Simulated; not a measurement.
**C3H2F6O: harmonic frequencies at the relaxed geometry**

A script is to give harmonic frequencies at the relaxed geometry; the system is C3H2F6O. SMILES: OC(C(F)(F)F)C(F)(F)F.

Computed with the Python package of the program. Level of theory: Hartree-Fock/def2-SVP.

## (1) Starting point

Bond lengths: O1–C2 1.452 Å, C2–C3 1.513 Å, C3–F4 1.356 Å, C3–F5 1.349 Å, C3–F6 1.352 Å, C2–C7 1.512 Å, C7–F8 1.348 Å, C7–F9 1.360 Å, C7–F10 1.346 Å, O1–H11 0.977 Å, C2–H12 1.095 Å. Angles (14 of 19 angles, heavy atoms first): O1–C2–C3 113.1°, O1–C2–C7 112.7°, C3–C2–C7 106.8°, C2–C3–F4 110.6°, C2–C3–F5 112.9°, C2–C3–F6 111.5°, F4–C3–F5 107.3°, F4–C3–F6 106.4°, F5–C3–F6 107.7°, C2–C7–F8 112.5°, C2–C7–F9 108.7°, C2–C7–F10 113.3°, F8–C7–F9 106.7°, F8–C7–F10 108.4°.

The script holds or builds the structure itself.

## (2) Script

Input file c3h2f6o_freq.py:

```python
import itertools

import dft as az
from ase import Atoms
from ase.data import atomic_numbers, covalent_radii
from ase.thermochemistry import IdealGasThermo
import numpy as np

geometry_ang = [
    ("O", (-0.0145, 1.7521, -0.1151)),
    ("C", (0.0495, 0.3287, -0.3952)),
    ("C", (1.3137, -0.3224, 0.121)),
    ("F", (2.4092, 0.2733, -0.4109)),
    ("F", (1.4299, -0.2527, 1.4627)),
    ("F", (1.3794, -1.6263, -0.2308)),
    ("C", (-1.1106, -0.4354, 0.201)),
    ("F", (-1.1552, -1.7152, -0.2197)),
    ("F", (-2.2714, 0.1492, -0.2002)),
    ("F", (-1.1163, -0.4294, 1.5474)),
    ("H", (-0.9328, 2.0438, -0.2742)),
    ("H", (0.0191, 0.2342, -1.4859)),
]
geometry = az.Crystal.molecule()
for symbol, xyz in geometry_ang:
    geometry = geometry.atom(symbol, xyz)

base = geometry.calculation().basis(gaussian="def2-SVP").functional("hf")
symbols = [site.symbol for site in geometry.cartesian_sites]
start = np.array([site.position_ang for site in geometry.cartesian_sites], dtype=float)
summary = base.relax(force_tolerance=0.003).run(threads=1).report
end = np.array(summary["positions_ang"])

radius = [covalent_radii[atomic_numbers[s]] for s in symbols]
span = lambda where, i, j: np.linalg.norm(where[i] - where[j])
bonded = [(i, j) for i, j in itertools.combinations(range(len(symbols)), 2) if min(span(start, i, j), span(end, i, j)) < 1.2 * (radius[i] + radius[j])]
print("pair        before    after (A)")
for i, j in bonded:
    print(f"{symbols[i]}{i}-{symbols[j]}{j}".ljust(10), f"{span(start, i, j):8.4f} {span(end, i, j):8.4f}")

minimum = az.Crystal.molecule()
for symbol, place in zip(symbols, end):
    minimum = minimum.atom(symbol, place.tolist())
vibrating = (
    minimum.calculation()
    .basis(gaussian="def2-SVP")
    .functional("hf")
    .phonons(temperatures=(298.15, 498.15, 100))
)
vib = vibrating.run(threads=1).report["vibrations"]
sums = vib["harmonic_sums"]
modes = [m["omega_inv_cm"] for m in sums["modes_at_gamma"] if m["rigid_motion"] == "no"]
for number, w in enumerate(modes, start=1):
    print(f"mode {number:2d} {w:9.1f} 1/cm {w / 8065.544 * 1000:8.2f} meV")
print("imaginary modes:", sum(w < 0 for w in modes), " zero-point energy:", round(sums["zero_point_energy_ev"], 4), "eV")
gas = IdealGasThermo(vib_energies=[w / 8065.544 for w in modes if w > 0], geometry="linear" if len(modes) == 3 * len(symbols) - 5 else "nonlinear",
                     atoms=Atoms(symbols, positions=end), symmetrynumber=1, spin=0.0)
print(f"H(298 K) - E = {gas.get_enthalpy(298.15, verbose=False):.4f} eV")
print(f"S(298 K, 1 bar) = {96485.33 * gas.get_entropy(298.15, 1e5, verbose=False):.1f} J/(mol K) with symmetry number 1")
```

## (3) Running it

On the command line:

```bash
python c3h2f6o_freq.py
```

Standard output:

```text
pair        before    after (A)
O0-C1        1.4521   1.3747
O0-H10       0.9766   0.9452
C1-C2        1.5128   1.5243
C1-C6        1.5117   1.5269
C1-H11       1.0952   1.0926
C2-F3        1.3557   1.3105
C2-F4        1.3485   1.3061
C2-F5        1.3521   1.3140
C6-F7        1.3479   1.3103
C6-F8        1.3602   1.3201
C6-F9        1.3464   1.3063
mode  1      42.7 1/cm     5.29 meV
mode  2     101.2 1/cm    12.55 meV
mode  3     172.5 1/cm    21.39 meV
mode  4     250.2 1/cm    31.02 meV
mode  5     278.3 1/cm    34.50 meV
mode  6     298.3 1/cm    36.99 meV
mode  7     334.0 1/cm    41.41 meV
mode  8     361.8 1/cm    44.86 meV
mode  9     389.8 1/cm    48.32 meV
mode 10     513.6 1/cm    63.67 meV
mode 11     574.2 1/cm    71.20 meV
mode 12     595.6 1/cm    73.84 meV
mode 13     611.1 1/cm    75.76 meV
mode 14     679.1 1/cm    84.20 meV
mode 15     759.2 1/cm    94.12 meV
mode 16     819.8 1/cm   101.64 meV
mode 17     942.8 1/cm   116.89 meV
mode 18     992.4 1/cm   123.04 meV
mode 19    1258.0 1/cm   155.97 meV
mode 20    1286.0 1/cm   159.45 meV
mode 21    1330.6 1/cm   164.98 meV
mode 22    1364.4 1/cm   169.17 meV
mode 23    1404.8 1/cm   174.17 meV
mode 24    1424.4 1/cm   176.60 meV
mode 25    1459.3 1/cm   180.93 meV
mode 26    1484.2 1/cm   184.02 meV
mode 27    1564.8 1/cm   194.01 meV
mode 28    1615.5 1/cm   200.29 meV
mode 29    3232.7 1/cm   400.81 meV
mode 30    4178.6 1/cm   518.09 meV
imaginary modes: 0  zero-point energy: 1.8796 eV
H(298 K) - E = 2.1386 eV
S(298 K, 1 bar) = 388.5 J/(mol K) with symmetry number 1
```

Wall time 3.5 min (1 thread of AMD EPYC 9R45 (Zen 5), shared host); peak memory 0.56 GiB.

## (4) The runs side by side

One row for each of the 2 runs:

| run | kind of run | energy from run 2 (eV) | SCF cycles in all | CPU time (s) |
| --- | --- | --- | --- | --- |
| 1 | relaxation | 0.0000 | 93 | 31 |
| 2 | phonons | 0.0000 | 659 | 180 |

## (5) The relaxation of run 1, step by step

Step by step:

| step | energy from step 1 (eV) | largest force component (eV/Å) |
| --- | --- | --- |
| 1 | 0.0000 | 3.2901 |
| 2 | -0.5502 | 1.5969 |
| 3 | -0.6303 | 0.2626 |
| 4 | -0.6378 | 0.1400 |
| 5 | -0.6438 | 0.2457 |
| 6 | -0.6464 | 0.1432 |
| 7 | -0.6478 | 0.0738 |
| 8 | -0.6485 | 0.0222 |
| 9 | -0.6486 | 0.0146 |
| 10 | -0.6486 | 0.0015 |

Step 1 is the start.

Before: Bond lengths: O1–C2 1.452 Å, C2–C3 1.513 Å, C3–F4 1.356 Å, C3–F5 1.349 Å, C3–F6 1.352 Å, C2–C7 1.512 Å, C7–F8 1.348 Å, C7–F9 1.360 Å, C7–F10 1.346 Å, O1–H11 0.977 Å, C2–H12 1.095 Å. Angles (14 of 19 angles, heavy atoms first): O1–C2–C3 113.1°, O1–C2–C7 112.7°, C3–C2–C7 106.8°, C2–C3–F4 110.6°, C2–C3–F5 112.9°, C2–C3–F6 111.5°, F4–C3–F5 107.3°, F4–C3–F6 106.4°, F5–C3–F6 107.7°, C2–C7–F8 112.5°, C2–C7–F9 108.7°, C2–C7–F10 113.3°, F8–C7–F9 106.7°, F8–C7–F10 108.4°.

After: Bond lengths: O1–C2 1.375 Å, C2–C3 1.524 Å, C3–F4 1.311 Å, C3–F5 1.306 Å, C3–F6 1.314 Å, C2–C7 1.527 Å, C7–F8 1.310 Å, C7–F9 1.320 Å, C7–F10 1.306 Å, O1–H11 0.945 Å, C2–H12 1.093 Å. Angles (14 of 19 angles, heavy atoms first): O1–C2–C3 106.8°, O1–C2–C7 110.2°, C3–C2–C7 114.2°, C2–C3–F4 109.4°, C2–C3–F5 112.3°, C2–C3–F6 110.6°, F4–C3–F5 108.3°, F4–C3–F6 107.9°, F5–C3–F6 108.2°, C2–C7–F8 111.6°, C2–C7–F9 108.0°, C2–C7–F10 113.0°, F8–C7–F9 107.7°, F8–C7–F10 108.5°.

## (6) Vibrations

Frequencies (cm⁻¹; negative: imaginary): 43, 101, 172, 250, 278, 298, 334, 362, 390, 514, 574, 596, 611, 679, 759, 820, 943, 992, 1258, 1286, 1331, 1364, 1405, 1424, 1459, 1484, 1565, 1615, 3233, 4179.

## (7) What came out

| quantity | value |
| --- | --- |
| runs compared | 2 |
| moves of the relaxation of run 1 | 9 |
| energy gained in run 1 | 0.649 eV |
| last largest force component of run 1 | 0.0015 eV/Å |
| highest frequency | 4179 cm⁻¹ |
| imaginary modes | 0 |
| zero-point energy | 1.880 eV |

What this shows: The dearest, run 2 (phonons), took some 5.7 times as long as run 1 (relaxation). Run 1: After 9 moves the largest shift is 0.235 Å, of atom 11 (H). All frequencies are real, so the geometry is a minimum. The values are harmonic; measured fundamentals also hold anharmonic shifts, mostly downward for stretches. Notes:
- The frequencies are harmonic and unscaled, in a modest basis.
- The result belongs to the one conformer reached from this start, and soft torsions count as harmonic oscillators.
- The entropy takes a symmetry number of 1; a symmetric molecule's is lower by R ln(sigma).
